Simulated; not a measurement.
**RbHfC4: a trial structure relaxed**

The task: take a trial cell of RbHfC4 to zero force and stress.

Method: DFT PBE, scalar-relativistic, plane waves, PAW.

## Step 1: Starting point

Symmetry: F-43m, No. 216, cubic system. The conventional cell has a = 7.684 Å, b = 7.684 Å, c = 7.684 Å, α = 90.00°, β = 90.00°, γ = 90.00°. Rb (site symmetry -43m) is surrounded by 4 Hf at 3.33 Å and 12 C at 3.42 Å. Hf (site symmetry -43m) has 4 C at 2.48 Å as nearest neighbours. Around C (site symmetry 3m) lie 3 C at 1.38 Å.

Coordinates:

```xyz
6
Lattice="0.0000 3.8418 3.8418 3.8418 0.0000 3.8418 3.8418 3.8418 0.0000" Properties=species:S:1:pos:R:3 pbc="T T T"
Rb    0.0000    0.0000    0.0000
Hf    1.9209    1.9209    1.9209
C     3.3550    3.3550    3.3550
C     4.3287    4.3287    3.3550
C     4.3287    3.3550    4.3287
C     3.3550    4.3287    4.3287
```

The cell is invented: random cell by space group and Wyckoff sites (F-43m, No. 216). The dimensions are guesses.

## Step 2: A first look at the guess

Contents of input.yaml:

```yaml
crystal:
  lattice:
    - [0.0, 3.84183385, 3.84183385]
    - [3.84183385, 0.0, 3.84183385]
    - [3.84183385, 3.84183385, 0.0]
  atoms:
    - { symbol: Rb, position: [0.0, 0.0, 0.0] }
    - { symbol: Hf, position: [0.25, 0.25, 0.25] }
    - { symbol: C, position: [0.43663635, 0.43663635, 0.43663635] }
    - { symbol: C, position: [0.43663635, 0.43663635, 0.69009094] }
    - { symbol: C, position: [0.43663635, 0.69009094, 0.43663635] }
    - { symbol: C, position: [0.69009094, 0.43663635, 0.43663635] }
basis:
  ecutwfc: 420
kpoints:
  mp_grid: { grid: [4, 4, 4] }
hamiltonian:
  xc: pbe
scf:
  occupations: { method: gaussian, width: 0.1 }
  lower_state_search: "off"
output:
  forces: true
  stress: true
  eigenvalues: true
```

On the command line:

```console
> dft run input.yaml --threads 1 --pin off --max-ram 2048MiB --backend cpu --events-out ev --progress --plain --runs-dir out
```

Output, shortened:

```text
[...]
SCF converged after 9 iterations
Free energy (F): -19983.958998 eV
[...]
E sigma→0 (E₀):  -19983.947487 eV
Entropy (-TS):   -0.023022 eV (-3.837 meV/atom)
Fermi energy:    8.330525 eV
[...]
--- Forces (eV/Å), atoms counted from 1 ---
  atom   1  Rb    -0.00000000     0.00000000     0.00000000
  atom   2  Hf    -0.00000000     0.00000000     0.00000000
  atom   3  C     -7.30327673    -7.30327673    -7.30327673
  atom   4  C      7.30327673     7.30327673    -7.30327673
  atom   5  C      7.30327673    -7.30327673     7.30327673
  atom   6  C     -7.30327673     7.30327673     7.30327673
[...]
--- Stress (GPa, compression-positive) ---
        7.961286      -0.000000       0.000000
        0.000000       7.961286      -0.000000
        0.000000      -0.000000       7.961286
  P = ⅓ Tr σ = 7.9613 GPa (79.613 kbar)
--- Band table (eV; the first three rows and the last of 8) ---
[...]
```

Wall time 3.6 s (1 thread of Arm Neoverse V1, shared host); peak memory 0.34 GiB.

From the probe: pressure 8.0 GPa, largest force 12.65 eV/Å, gap on this mesh none (metal). A guess like this is first relaxed loosely on the coarse mesh.

(Part 1 of 3 ends here.)
